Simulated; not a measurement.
# AlPd2: one candidate of a structure search

The task: take a trial cell of AlPd2 to zero force and stress.

Program: an electronic-structure code. Level of theory: DFT PBE, scalar-relativistic, plane waves, PAW. These are calculated values, not measurements.

## Step 1: Starting point

It takes space group Amm2 (No. 38, orthorhombic). The conventional cell has a = 3.362 Å, b = 6.075 Å, c = 4.633 Å, α = 90.00°, β = 90.00°, γ = 90.00°. Al (site symmetry mm2) is surrounded by 8 Pd at 2.67 to 2.68 Å. Pd (site symmetry m) has 1 Pd at 2.05 Å as nearest neighbours.

Structure file:

```cif
data_structure
_symmetry_space_group_name_H-M 'Amm2'
_symmetry_Int_Tables_number 38
_cell_length_a 3.3621
_cell_length_b 6.0747
_cell_length_c 4.6331
_cell_angle_alpha 90.000
_cell_angle_beta 90.000
_cell_angle_gamma 90.000
_cell_volume 94.63
loop_
_atom_site_label
_atom_site_type_symbol
_atom_site_symmetry_multiplicity
_atom_site_Wyckoff_symbol
_atom_site_fract_x
_atom_site_fract_y
_atom_site_fract_z
_atom_site_occupancy
Al1 Al 2 a 0.00000 0.00000 0.07830 1
Pd1 Pd 4 e 0.50000 0.83130 0.68732 1
```

A structure generator made this guess: random cell by space group and Wyckoff sites (Amm2, No. 38). Its size is a rough estimate.

## Step 2: A first look at the guess

File input.yaml:

```yaml
crystal:
  lattice:
    - [3.36208784, 0.0, 0.0]
    - [0.0, 3.03734065, 2.31657314]
    - [0.0, -3.03734065, 2.31657314]
  atoms:
    - { symbol: Al, position: [0.0, 0.07830376, 0.07830376] }
    - { symbol: Pd, position: [0.5, 0.51862092, 0.85601503] }
    - { symbol: Pd, position: [0.5, 0.85601503, 0.51862092] }
basis:
  ecutwfc: 420
kpoints:
  mp_grid: { grid: [6, 6, 6] }
hamiltonian:
  xc: pbe
scf:
  occupations: { method: gaussian, width: 0.1 }
  lower_state_search: "off"
output:
  forces: true
  stress: true
  eigenvalues: true
```

The run is started by

```console
$ dft run input.yaml --threads 1 --pin off --max-ram 2560MiB --backend cpu --events-out ev --progress --plain --runs-dir out
```

Standard output, shortened:

```text
Warning: RAYON_NUM_THREADS=1 ignored (pool sized by the plan → 1); use --threads N
[...]
Pseudopotentials: kind: paw
Pseudopotential: Al, paw, valence charge 3, recommended cutoff 420 eV (normal), Al.paw
Pseudopotential: Pd, paw, valence charge 18, recommended cutoff 420 eV (normal), Pd.paw
Functional definition: PBE
[...]
Crystal: 3 atoms, lattice volume = 47.313 Å³
Basis set: ecut = 420 eV, 931 PW (Γ), exchange–correlation on 48×54×54 points (8 copies of the dense FFT grid, shifted against one another)
Bands: 24, of which v1, the nominal top of the filled ones, is band 20 counted from 1 (19 counted from 0)
Symmetry: 4 space group operations
Space group: Amm2 (ITA 38), of the structure as read, at distance tolerance 3.6e-5 Å
k-points: 52 of 216 (time reversal used)
[...]
SCF iter   1: F=—  HF=-14481.725214 eV  |F-HF|=—  |Δ(HF+E_count)|=         —  Δρ=9.20e-3  dr2=2.03e-2  ethr=1.77e-3  ⟨swp⟩=5.1  Hψ=5396  notcnv=0
[...]
SCF iter   7: F=-14481.720584 eV  HF=-14481.720584 eV  |F-HF|=1.73e-9  |Δ(HF+E_count)|=   2.16e-9  Δρ=5.32e-6  dr2=1.21e-8  ethr=2.56e-10  ⟨swp⟩=5.1  Hψ=4456  notcnv=0
[...]
SCF converged after 7 iterations
Free energy (F): -14481.720584 eV
[...]
E sigma→0 (E₀):  -14481.718083 eV
Entropy (-TS):   -0.005001 eV (-1.667 meV/atom)
Fermi energy:    15.566866 eV
[...]
--- Forces (eV/Å), atoms counted from 1 ---
  atom   1  Al     0.00000000     0.00000000     0.53941719
  atom   2  Pd     0.00000000   -11.46220568    -0.26971883
  atom   3  Pd     0.00000000    11.46220568    -0.26971883
[...]
--- Stress (GPa, compression-positive) ---
       -2.986648       0.000000       0.000000
        0.000000      80.014020       0.000000
        0.000000       0.000000      16.473701
  P = ⅓ Tr σ = 31.1670 GPa (311.670 kbar)
--- Band table (eV; the first three rows and the last of 52) ---
  k-point 0: bands = ["-69.7484", "-69.3856", "-36.5628", "-35.4040", "-35.2012", "-35.1668", "-34.9314", "-34.8306", "6.3197", "9.5721", "9.6417", "10.5030", "10.5637", "11.9650", "12.5474", "12.7830", "13.1799", "13.4596", "13.9934", "18.0146", "18.9628", "19.3753", "20.9814", "20.9826"]
[...]
```

Wall time 4.9 s (1 thread of Arm Neoverse V2, shared host); peak memory 0.33 GiB.

From the probe: pressure 31.2 GPa, largest force 11.47 eV/Å, gap on this mesh none (metal). A guess like this is first relaxed loosely on the coarse mesh.

## Step 3: Rough relaxation on the coarse mesh

Edit input.yaml of step 2 so:

```diff
@@ -22 +22,6 @@
   eigenvalues: true
+relax:
+  adjacent_minimum: "off"
+  f_tol: 0.04
+  max_steps: 70
+  cell: { stress_tol: 0.4 }
```

The run is started by

```console
$ dft run input.yaml --threads 1 --pin off --max-ram 2560MiB --backend cpu --events-out ev --progress --plain --runs-dir out
```

Standard output:

```text
Warning: RAYON_NUM_THREADS=1 ignored (pool sized by the plan → 1); use --threads N
Engine: dft, aarch64-unknown-linux-gnu
[... 4 set-up lines as earlier in the session ...]
  parameter kappa = 0.804
  parameter beta = 0.06672455060314922
  exchange = pbe_x(kappa = kappa, mu = beta*pi^2/3)
  correlation = pbe_c(beta = beta)
Crystal: 3 atoms, lattice volume = 47.313 Å³
Basis set: ecut = 420 eV, 931 PW (Γ), exchange–correlation on 48×54×54 points (8 copies of the dense FFT grid, shifted against one another)
Bands: 24, of which v1, the nominal top of the filled ones, is band 20 counted from 1 (19 counted from 0)
[... 2 set-up lines as earlier in the session ...]
k-points: 52 of 216 (time reversal used)
Non-local potential: Al, projectors of the file, l = 0: 2, l = 1: 2, l = 2: 1
Non-local potential: Pd, projectors of the file, l = 0: 2, l = 1: 2, l = 2: 2, l = 3: 1
PAW form: soft (Blöchl's): semilocal exchange-correlation on the pseudo side does not see the compensation charge
PAW one-centre angular grid: Al, 110 points (default); XC on 64 Gauss nodes
PAW one-centre angular grid: Pd, 590 points (default); XC on 64 Gauss nodes
Initial density: superposition of atomic densities (neutral atoms: chi_scale 0, normalization atom), corrected by the library's trained network
Initial wavefunctions: pseudopotential atomic-orbital guess
Functional: x = pbe(κ = 0.804, μ = 0.2195149727645171), c = pbe(β = 0.06672455060314922)
SCF iter   1: F=—  HF=-14481.725214 eV  |F-HF|=—  |Δ(HF+E_count)|=         —  Δρ=9.20e-3  dr2=2.03e-2  ethr=1.77e-3  ⟨swp⟩=5.1  Hψ=5396  notcnv=0
preconditioner: auto → Kerker (q_TF=auto, 2.642 Å⁻¹)  [metal: Δε(μ)=0.048 eV  Ē_g=7.862 eV  σ=0.100 eV  W_gap=0.25  n_scr=16 (ndim 8)  ℏωp=25.9 eV  f_vac=0.000  D(μ)=1.00/eV (n_scr^D=6)]
SCF iter   2: F=—  HF=-14481.721564 eV  |F-HF|=—  |Δ(HF+E_count)|=   3.65e-3  Δρ=4.12e-3  dr2=4.19e-3  ethr=5.21e-5  ⟨swp⟩=1.4  Hψ=1707  notcnv=0
SCF iter   3: F=—  HF=-14481.720699 eV  |F-HF|=—  |Δ(HF+E_count)|=   8.65e-4  Δρ=1.25e-3  dr2=7.57e-4  ethr=1.07e-5  ⟨swp⟩=2.4  Hψ=2186  notcnv=0
SCF iter   4: F=—  HF=-14481.720574 eV  |F-HF|=—  |Δ(HF+E_count)|=   1.24e-4  Δρ=4.68e-4  dr2=1.17e-4  ethr=1.94e-6  ⟨swp⟩=2.4  Hψ=1934  notcnv=0
SCF iter   5: F=—  HF=-14481.720549 eV  |F-HF|=—  |Δ(HF+E_count)|=   2.57e-5  Δρ=9.13e-5  dr2=4.81e-6  ethr=3.01e-7  ⟨swp⟩=2.4  Hψ=1705  notcnv=0
SCF iter   6: F=—  HF=-14481.720584 eV  |F-HF|=—  |Δ(HF+E_count)|=   3.48e-5  Δρ=2.22e-5  dr2=1.86e-7  ethr=1.23e-8  ⟨swp⟩=2.1  Hψ=1751  notcnv=0
SCF iter   7: F=-14481.720584 eV  HF=-14481.720584 eV  |F-HF|=1.73e-9  |Δ(HF+E_count)|=   2.16e-9  Δρ=5.32e-6  dr2=1.21e-8  ethr=2.56e-10  ⟨swp⟩=5.1  Hψ=4456  notcnv=0
SCF 1 converged in 7 iterations: F = -14481.720584 eV  dr2 = 1.21e-8
relax step   1: F+E_penalty+E_count = -14481.72058353 eV  Δ(F+E_penalty+E_count) = +0.000e0 eV  max|allowed force component| = 1.146e1 eV/Å  Δτ_max = 0.0000 Å  P = +31.167 GPa  Ω = 47.313 Å³  (7 SCF iters, dr2 threshold 1.00e-7 eV, accepted)
Crystal: 3 atoms, lattice volume = 50.764 Å³
Basis set: ecut = 420 eV, 999 PW (Γ), exchange–correlation on 48×54×54 points (8 copies of the dense FFT grid, shifted against one another)
Initial density: handed on by an earlier stage of this run
Initial wavefunctions: those handed on with the density
iter 1 solved again at ethr=1.20e-3 eV; its pass at ethr=3.10e-3 eV (dr2=4.69e-1 eV) is discarded
SCF iter   1: F=—  HF=-14484.021777 eV  |F-HF|=—  |Δ(HF+E_count)|=         —  Δρ=3.83e-2  dr2=4.70e-1  ethr=1.20e-3  ⟨swp⟩=1.0  Hψ=6835  notcnv=0
preconditioner: auto → Kerker (q_TF=auto, 2.611 Å⁻¹)  [metal: Δε(μ)=0.055 eV  Ē_g=7.327 eV  σ=0.100 eV  W_gap=0.30  n_scr=16 (ndim 8)  ℏωp=25.0 eV  f_vac=0.000  D(μ)=1.48/eV (n_scr^D=8)]
SCF iter   2: F=—  HF=-14483.939083 eV  |F-HF|=—  |Δ(HF+E_count)|=   8.27e-2  Δρ=2.00e-2  dr2=1.54e-1  ethr=1.20e-3  ⟨swp⟩=2.0  Hψ=1401  notcnv=0
SCF iter   3: F=—  HF=-14483.899585 eV  |F-HF|=—  |Δ(HF+E_count)|=   3.95e-2  Δρ=2.10e-3  dr2=2.89e-3  ethr=3.95e-4  ⟨swp⟩=2.2  Hψ=2028  notcnv=0
SCF iter   4: F=—  HF=-14483.899119 eV  |F-HF|=—  |Δ(HF+E_count)|=   4.66e-4  Δρ=8.68e-4  dr2=4.50e-4  ethr=7.42e-6  ⟨swp⟩=2.4  Hψ=2266  notcnv=0
SCF iter   5: F=—  HF=-14483.899088 eV  |F-HF|=—  |Δ(HF+E_count)|=   3.13e-5  Δρ=2.82e-4  dr2=4.30e-5  ethr=1.15e-6  ⟨swp⟩=2.3  Hψ=2046  notcnv=0
SCF iter   6: F=—  HF=-14483.899160 eV  |F-HF|=—  |Δ(HF+E_count)|=   7.23e-5  Δρ=8.76e-5  dr2=4.16e-6  ethr=1.10e-7  ⟨swp⟩=2.5  Hψ=1838  notcnv=0
SCF iter   7: F=—  HF=-14483.899161 eV  |F-HF|=—  |Δ(HF+E_count)|=   8.67e-8  Δρ=2.64e-5  dr2=4.03e-7  ethr=1.07e-8  ⟨swp⟩=2.7  Hψ=1999  notcnv=0
SCF iter   8: F=-14483.899161 eV  HF=-14483.899161 eV  |F-HF|=4.83e-9  |Δ(HF+E_count)|=   2.93e-8  Δρ=6.92e-6  dr2=2.33e-8  ethr=7.69e-10  ⟨swp⟩=4.2  Hψ=4124  notcnv=0
SCF 2 converged in 8 iterations: F = -14483.899161 eV  dr2 = 2.33e-8
relax step   2: F+E_penalty+E_count = -14483.89916053 eV  Δ(F+E_penalty+E_count) = -2.179e0 eV  max|allowed force component| = 2.436e-1 eV/Å  Δτ_max = 0.1812 Å  P = +4.050 GPa  Ω = 50.764 Å³  energy of the carried Pulay correction = -1.873e-3 eV  (8 SCF iters, dr2 threshold 3.00e-7 eV, accepted)
Crystal: 3 atoms, lattice volume = 49.516 Å³
Basis set: ecut = 420 eV, 989 PW (Γ), exchange–correlation on 48×54×54 points (8 copies of the dense FFT grid, shifted against one another)
iter 1 solved again at ethr=1.14e-4 eV; its pass at ethr=3.10e-3 eV (dr2=4.44e-2 eV) is discarded
SCF iter   1: F=—  HF=-14484.196735 eV  |F-HF|=—  |Δ(HF+E_count)|=         —  Δρ=8.96e-3  dr2=4.35e-2  ethr=1.14e-4  ⟨swp⟩=1.0  Hψ=6453  notcnv=0
preconditioner: auto → Kerker (q_TF=auto, 2.622 Å⁻¹)  [metal: Δε(μ)=0.046 eV  Ē_g=7.416 eV  σ=0.100 eV  W_gap=0.25  n_scr=18 (ndim 8)  ℏωp=25.3 eV  f_vac=0.000  D(μ)=2.23/eV (n_scr^D=22)]
SCF iter   2: F=—  HF=-14484.190815 eV  |F-HF|=—  |Δ(HF+E_count)|=   5.92e-3  Δρ=4.78e-3  dr2=1.34e-2  ethr=1.12e-4  ⟨swp⟩=1.0  Hψ=1248  notcnv=0
SCF iter   3: F=—  HF=-14484.188466 eV  |F-HF|=—  |Δ(HF+E_count)|=   2.35e-3  Δρ=9.18e-4  dr2=7.81e-4  ethr=3.43e-5  ⟨swp⟩=1.9  Hψ=1639  notcnv=0
SCF iter   4: F=—  HF=-14484.188334 eV  |F-HF|=—  |Δ(HF+E_count)|=   1.32e-4  Δρ=2.53e-4  dr2=4.05e-5  ethr=2.00e-6  ⟨swp⟩=2.2  Hψ=1681  notcnv=0
SCF iter   5: F=—  HF=-14484.188369 eV  |F-HF|=—  |Δ(HF+E_count)|=   3.54e-5  Δρ=6.94e-5  dr2=2.50e-6  ethr=1.04e-7  ⟨swp⟩=2.2  Hψ=1817  notcnv=0
SCF iter   6: F=-14484.188369 eV  HF=-14484.188369 eV  |F-HF|=1.23e-8  |Δ(HF+E_count)|=   4.27e-7  Δρ=1.52e-5  dr2=1.03e-7  ethr=7.69e-10  ⟨swp⟩=5.0  Hψ=5021  notcnv=0
SCF 3 converged in 6 iterations: F = -14484.188369 eV  dr2 = 1.03e-7
relax step   3: F+E_penalty+E_count = -14484.18836864 eV  Δ(F+E_penalty+E_count) = -2.892e-1 eV  max|allowed force component| = 9.422e-2 eV/Å  Δτ_max = 0.0189 Å  P = +4.539 GPa  Ω = 49.516 Å³  energy of the carried Pulay correction = -1.211e-3 eV  (6 SCF iters, dr2 threshold 3.00e-7 eV, accepted)
[... from here on, the SCF cycles and remarks between the steps are left out ...]
relax step   4: F+E_penalty+E_count = -14484.51357209 eV  Δ(F+E_penalty+E_count) = -3.252e-1 eV  max|allowed force component| = 1.777e-1 eV/Å  Δτ_max = 0.0257 Å  P = +1.747 GPa  Ω = 49.365 Å³  energy of the carried Pulay correction = -1.130e-3 eV  (6 SCF iters, dr2 threshold 3.00e-7 eV, accepted)
relax step   5: F+E_penalty+E_count = -14484.68604246 eV  Δ(F+E_penalty+E_count) = -1.725e-1 eV  max|allowed force component| = 1.093e-1 eV/Å  Δτ_max = 0.0377 Å  P = +2.602 GPa  Ω = 48.566 Å³  energy of the carried Pulay correction = -6.956e-4 eV  (6 SCF iters, dr2 threshold 3.00e-7 eV, accepted)
relax step   6: F+E_penalty+E_count = -14484.70476153 eV  Δ(F+E_penalty+E_count) = -1.872e-2 eV  max|allowed force component| = 1.455e-1 eV/Å  Δτ_max = 0.0355 Å  P = +0.109 GPa  Ω = 49.348 Å³  energy of the carried Pulay correction = -1.121e-3 eV  (6 SCF iters, dr2 threshold 3.00e-7 eV, accepted)
relax step   7: F+E_penalty+E_count = -14484.70743235 eV  Δ(F+E_penalty+E_count) = -2.671e-3 eV  max|allowed force component| = 9.548e-2 eV/Å  Δτ_max = 0.0068 Å  P = +0.364 GPa  Ω = 49.324 Å³  energy of the carried Pulay correction = -1.108e-3 eV  (6 SCF iters, dr2 threshold 3.00e-7 eV, accepted)
relax step   8: F+E_penalty+E_count = -14484.71099600 eV  Δ(F+E_penalty+E_count) = -3.564e-3 eV  max|allowed force component| = 3.493e-2 eV/Å  Δτ_max = 0.0238 Å  P = -0.023 GPa  Ω = 49.623 Å³  energy of the carried Pulay correction = -1.269e-3 eV  (6 SCF iters, dr2 threshold 3.00e-7 eV, accepted)
relax step   9: F+E_penalty+E_count = -14484.73050815 eV  Δ(F+E_penalty+E_count) = -1.951e-2 eV  max|allowed force component| = 3.279e-2 eV/Å  Δτ_max = 0.0000 Å  P = +0.759 GPa  Ω = 49.623 Å³  stress off target by 1.91e0 GPa  SCF on the basis re-selected at this cell (its energy is not comparable with the rows above)  (6 SCF iters)
relax step  10: F+E_penalty+E_count = -14484.74040443 eV  Δ(F+E_penalty+E_count) = -9.896e-3 eV  max|allowed force component| = 6.697e-2 eV/Å  Δτ_max = 0.0676 Å  P = +0.234 GPa  Ω = 50.212 Å³  energy of the carried Pulay correction = -2.260e-4 eV  (7 SCF iters, dr2 threshold 3.00e-7 eV, accepted)
relax step  11: F+E_penalty+E_count = -14484.74329702 eV  Δ(F+E_penalty+E_count) = -2.893e-3 eV  max|allowed force component| = 3.895e-2 eV/Å  Δτ_max = 0.0243 Å  P = -0.500 GPa  Ω = 50.612 Å³  energy of the carried Pulay correction = -3.978e-4 eV  (7 SCF iters, dr2 threshold 3.00e-7 eV, accepted)
relax step  12: F+E_penalty+E_count = -14484.75262533 eV  Δ(F+E_penalty+E_count) = -9.328e-3 eV  max|allowed force component| = 8.196e-2 eV/Å  Δτ_max = 0.0387 Å  P = -0.389 GPa  Ω = 50.597 Å³  energy of the carried Pulay correction = -3.882e-4 eV  (6 SCF iters, dr2 threshold 3.00e-7 eV, accepted)
relax step  13: F+E_penalty+E_count = -14484.79225843 eV  Δ(F+E_penalty+E_count) = -3.963e-2 eV  max|allowed force component| = 3.845e-1 eV/Å  Δτ_max = 0.0963 Å  P = -0.860 GPa  Ω = 50.656 Å³  energy of the carried Pulay correction = -4.111e-4 eV  (7 SCF iters, dr2 threshold 3.00e-7 eV, accepted)
relax step  14: F+E_penalty+E_count = -14484.82219040 eV  Δ(F+E_penalty+E_count) = -2.993e-2 eV  max|allowed force component| = 6.675e-3 eV/Å  Δτ_max = 0.0970 Å  P = +0.275 GPa  Ω = 50.001 Å³  energy of the carried Pulay correction = -1.329e-4 eV  (6 SCF iters, dr2 threshold 3.00e-7 eV, accepted)
relax step  15: F+E_penalty+E_count = -14484.82232632 eV  Δ(F+E_penalty+E_count) = -1.359e-4 eV  max|allowed force component| = 1.089e-3 eV/Å  Δτ_max = 0.0040 Å  P = -0.002 GPa  Ω = 50.107 Å³  energy of the carried Pulay correction = -1.758e-4 eV  (6 SCF iters, dr2 threshold 3.00e-7 eV, accepted)
iter 1 solved again at ethr=2.99e-8 eV; its pass at ethr=3.10e-3 eV (dr2=1.17e-5 eV) is discarded
SCF iter   1: F=—  HF=-14484.825139 eV  |F-HF|=—  |Δ(HF+E_count)|=         —  Δρ=4.26e-4  dr2=7.98e-6  ethr=2.99e-8  ⟨swp⟩=3.5  Hψ=8910  notcnv=0
preconditioner: auto → none  [insulator: Δε(μ)=0.111 eV  Ē_g=7.811 eV  σ=0.100 eV  W_gap=0.51  n_scr=10 (ndim 8)  ℏωp=25.2 eV  f_vac=0.009  D(μ)=0.79/eV (n_scr^D=4)  ε∞_Penn≈11.4]
SCF iter   2: F=—  HF=-14484.825210 eV  |F-HF|=—  |Δ(HF+E_count)|=   7.19e-5  Δρ=2.05e-4  dr2=1.72e-6  ethr=2.05e-8  ⟨swp⟩=2.2  Hψ=1927  notcnv=0
SCF iter   3: F=—  HF=-14484.825265 eV  |F-HF|=—  |Δ(HF+E_count)|=   5.44e-5  Δρ=3.87e-5  dr2=1.26e-7  ethr=4.41e-9  ⟨swp⟩=2.0  Hψ=1782  notcnv=0
SCF iter   4: F=—  HF=-14484.825267 eV  |F-HF|=—  |Δ(HF+E_count)|=   1.70e-6  Δρ=5.85e-6  dr2=2.84e-9  ethr=3.23e-10  ⟨swp⟩=2.2  Hψ=2039  notcnv=0
iter 5 did not close the SCF: its close was put off for the readings that it lacked (scf_convergence_deferred on its scf_iter line)
SCF iter   5: F=-14484.825267 eV  HF=-14484.825267 eV  |F-HF|=1.31e-10  |Δ(HF+E_count)|=   3.52e-8  Δρ=6.04e-7  dr2=2.52e-10  ethr=7.28e-12  ⟨swp⟩=2.0  Hψ=2022  notcnv=0
SCF iter   6: F=-14484.825267 eV  HF=-14484.825267 eV  |F-HF|=5.82e-11  |Δ(HF+E_count)|=  2.55e-11  Δρ=2.67e-7  dr2=7.25e-11  ethr=1.00e-12  ⟨swp⟩=2.1  Hψ=4225  notcnv=0
SCF 16 converged in 6 iterations: F = -14484.825267 eV  dr2 = 7.25e-11
relax step  16: F+E_penalty+E_count = -14484.82526660 eV  Δ(F+E_penalty+E_count) = -2.940e-3 eV  max|allowed force component| = 1.104e-3 eV/Å  Δτ_max = 0.0000 Å  P = +0.134 GPa  Ω = 50.107 Å³  stress off target by 3.24e-1 GPa  SCF on the basis re-selected at this cell (its energy is not comparable with the rows above)  (6 SCF iters)
basis re-selected at this cell: Δ(F+E_penalty+E_count) = -2.940e-3 eV, ΔP = +0.136 GPa vs the last step (what re-selecting the basis moved, of the pressure what is left beyond the Pulay correction that the steps carried, after the strain that the cell walked since its last selection, with what the two solves' SCF thresholds leave and, on support functions, any second-order correction that the steps lacked; it is no measure of the basis error at this ecutwfc). This SCF's stress stands 3.24e-1 GPa from its target on what of the cell is left free (relax.cell.stress_tol is 4.00e-1 GPa) and its largest allowed force component is 1.10e-3 eV/Å (relax.f_tol is 4.00e-2 eV/Å): within both
SCF converged after 6 iterations
Free energy (F): -14484.825267 eV
Harris-Foulkes:  -14484.825267 eV  (|F-HF|=5.82e-11)
Internal energy: -14484.821295 eV  (E = F + TS)
E sigma→0 (E₀):  -14484.823281 eV
Entropy (-TS):   -0.003972 eV (-1.324 meV/atom)
Fermi energy:    13.797648 eV
--- Per-component energies (eV) ---
  E_band       = -476.585044
  E_kinetic    = 1053.759041
  E_local      = -4845.698337  (includes V_loc(G=0)·N_el)
  E_nonlocal   = 444.340995
  E_hartree    = 1994.419914
  E_xc         = -377.950176
  E_vxc        = -453.231282  (∫ρ·V_xc dr)
  E_paw        = -7968.972393  (= ΣΔE_a)
  E_vpaw       = -664.595546  (= ΣTr[D̂ρ^β])
  E_aug_tail   = 0.000405  (compensation charges beyond the density's cutoff)
  E_ewald      = -4784.720745
  E_smearing   = -0.003972  (= −TS)
  E_closure    = -0.000000  (closes the sum)
  Σ components = -14484.825267   (vs F -14484.825267, Δ=0.00e0)
--- Forces (eV/Å), atoms counted from 1 ---
  atom   1  Al     0.00000000    -0.00000000    -0.00004038
  atom   2  Pd    -0.00000000    -0.00110357     0.00001765
  atom   3  Pd     0.00000000     0.00110357     0.00001765
  max |Σ_I F_I| component: 5.08e-6 eV/Å
--- Stress (GPa, compression-positive) ---
        0.125184      -0.000000       0.000000
       -0.000000      -0.045994       0.000000
        0.000000       0.000000       0.323505
  P = ⅓ Tr σ = 0.1342 GPa (1.342 kbar)
--- Band table (eV; the first three rows and the last of 52) ---
  k-point 0: bands = ["-70.6466", "-70.6299", "-36.6122", "-36.6094", "-36.3463", "-36.3267", "-36.1525", "-36.1493", "4.6843", "8.9830", "9.3761", "9.8923", "9.9947", "11.0222", "11.0367", "12.1245", "12.3068", "12.3229", "13.0654", "13.8894", "13.8916", "18.8893", "20.4727", "20.9889"]
  k-point 1: bands = ["-70.6455", "-70.6310", "-36.6107", "-36.6083", "-36.3450", "-36.3280", "-36.1541", "-36.1513", "4.9233", "9.0731", "9.4928", "9.8654", "10.0492", "11.0319", "11.0673", "11.7663", "12.2430", "12.2444", "12.2741", "13.1987", "14.8106", "19.2741", "21.2261", "21.3925"]
  k-point 2: bands = ["-70.6424", "-70.6340", "-36.6080", "-36.6058", "-36.3414", "-36.3316", "-36.1572", "-36.1554", "5.5383", "9.0993", "9.5786", "9.8376", "10.4684", "10.9034", "11.0428", "11.1485", "11.2744", "12.1111", "12.1787", "12.3511", "15.9933", "19.3528", "21.1655", "22.0036"]
  k-point 51: bands = ["-70.6315", "-70.6310", "-36.6621", "-36.5296", "-36.4394", "-36.4389", "-36.2115", "-36.0874", "7.1623", "9.6085", "9.7142", "9.7410", "10.7965", "11.3887", "11.4219", "11.5964", "11.8525", "13.0077", "13.0266", "14.0289", "14.0587", "17.6416", "18.4367", "18.6750"]
--- Relaxed structure (14 steps of the walk, 14 accepted, 2 SCFs on fresh bases) ---
  F+E_penalty+E_count = -14484.82526660 eV   max|allowed force component| = 1.104e-3 eV/Å   (the final SCF, on the basis selected at the relaxed cell)
  cell:  # Å, volume = 50.1073 Å³
    - [2.9511752831984754, 0.0, 0.0]
    - [0.0, 2.919658501756625, 2.907662119053274]
    - [0.0, -2.919658501756625, 2.907662119053274]
  atoms:
    - { symbol: Al, position: [-9.547291425453633e-36, -0.01562246860857035, -0.01562246860857035] }
    - { symbol: Pd, position: [0.5, 0.48434777136797885, 0.9842144072405916] }
    - { symbol: Pd, position: [0.5, 0.9842144072405916, 0.48434777136797885] }
```

Run time: 1.7 min. Hardware: 1 thread of Arm Neoverse V2, shared host; peak memory 0.35 GiB.

Step by step:

```
step  E - E(step 1) (eV/cell)  largest force component (eV/Å)  pressure (GPa)  volume (Å³)
   1                   0.0000                         11.4622           31.17        47.31
   2                  -2.1786                          0.2436            4.05        50.76
   3                  -2.4678                          0.0942            4.54        49.52
   4                  -2.7930                          0.1777            1.75        49.36
   5                  -2.9655                          0.1093            2.60        48.57
   6                  -2.9842                          0.1455            0.11        49.35
   7                  -2.9868                          0.0955            0.36        49.32
   8                  -2.9904                          0.0349           -0.02        49.62
   9                  -3.0099                          0.0328            0.76        49.62
  10                  -3.0198                          0.0670            0.23        50.21
  11                  -3.0227                          0.0389           -0.50        50.61
  12                  -3.0320                          0.0820           -0.39        50.60
  13                  -3.0717                          0.3845           -0.86        50.66
  14                  -3.1016                          0.0067            0.27        50.00
  15                  -3.1017                          0.0011            0.00        50.11
  16                  -3.1047                          0.0011            0.13        50.11
```

Step 1 is the start. Steps 9, 16 each repeat the geometry before them on a plane-wave basis chosen anew, so the energy can jump there without any move.

Lengths and angles in the start's conventional setting:

|  | before | after | change |
| --- | --- | --- | --- |
| a (Å) | 3.362 | 2.951 | -12.2 % |
| b (Å) | 6.075 | 5.839 | -3.9 % |
| c (Å) | 4.633 | 5.815 | +25.5 % |
| volume (Å³/atom) | 15.77 | 16.70 | +5.9 % |
| shortest distance (Å) | 2.050 | 2.534 | +23.6 % |
| space group (0.01 Å) | Amm2 | Cmmm | changed |

The run keeps the 4 symmetry operations of the start, so it could not have lowered the symmetry.

(Part 1 of 2 ends here.)
